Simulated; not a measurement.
# KRb2CrF6: the cost of one run

Program: an electronic-structure code. Level of theory: DFT PBE, scalar-relativistic, plane waves, PAW. These are calculated values, not measurements.

1 further run of the same task is left out (it didn't finish).

## Step 1: Starting point

Symmetry: Fm-3m, No. 225, cubic system. The conventional cell has a = 8.969 Å, b = 8.969 Å, c = 8.969 Å, α = 90.00°, β = 90.00°, γ = 90.00°. Around K (site symmetry m-3m) lie 6 F at 2.55 Å. Rb (site symmetry -43m) has 12 F at 3.19 Å as nearest neighbours. Cr (site symmetry m-3m) is surrounded by 6 F at 1.93 Å. F (site symmetry 4mm) is surrounded by 1 Cr at 1.93 Å and 1 K at 2.55 Å.

Structure file:

```xyz
10
Lattice="0.0000 4.4846 4.4846 4.4846 0.0000 4.4846 4.4846 4.4846 0.0000" Properties=species:S:1:pos:R:3 pbc="T T T"
K     4.4846    4.4846    4.4846
Rb    2.2423    2.2423    2.2423
Rb    6.7270    6.7270    6.7270
Cr    0.0000    0.0000    0.0000
F     1.9337    4.4846    4.4846
F     4.4846    1.9337    4.4846
F     7.0355    4.4846    4.4846
F     4.4846    7.0355    4.4846
F     4.4846    4.4846    1.9337
F     4.4846    4.4846    7.0355
```

It is the result of an earlier relaxation at this level (volume 18.04 Å³/atom; gap on the mesh: 2.47 eV, site moments up to 2.4 μB).

## Step 2: Back to the database's cell

input.yaml reads:

```yaml
crystal:
  lattice:
    - [0.0, 4.4085, 4.4085]
    - [4.4085, 0.0, 4.4085]
    - [4.4085, 4.4085, 0.0]
  atoms:
    - { symbol: K, position: [0.5, 0.5, 0.5] }
    - { symbol: Rb, position: [0.25, 0.25, 0.25] }
    - { symbol: Rb, position: [0.75, 0.75, 0.75] }
    - { symbol: Cr, position: [0.0, 0.0, 0.0], spin: 2.62 }
    - { symbol: F, position: [0.78, 0.22, 0.22] }
    - { symbol: F, position: [0.22, 0.78, 0.22] }
    - { symbol: F, position: [0.22, 0.78, 0.78] }
    - { symbol: F, position: [0.78, 0.22, 0.78] }
    - { symbol: F, position: [0.22, 0.22, 0.78] }
    - { symbol: F, position: [0.78, 0.78, 0.22] }
basis:
  ecutwfc: 420
kpoints:
  mp_grid: { grid: [6, 6, 6] }
hamiltonian:
  xc: pbe
scf:
  occupations: { method: gaussian, width: 0.02 }
output:
  forces: true
  stress: true
  eigenvalues: true
  populations: true
magnetization:
  spin_polarized: true
```

Run with:

```bash
$ dft run input.yaml --threads 2 --pin off --max-ram 5120MiB --backend cpu --events-out ev --progress --plain --runs-dir out
```

**Question.** How long does this run take on 2 threads of AMD EPYC (Zen 3), shared host, and how much memory does it need?

About 22 s, with a peak of 0.66 GiB.
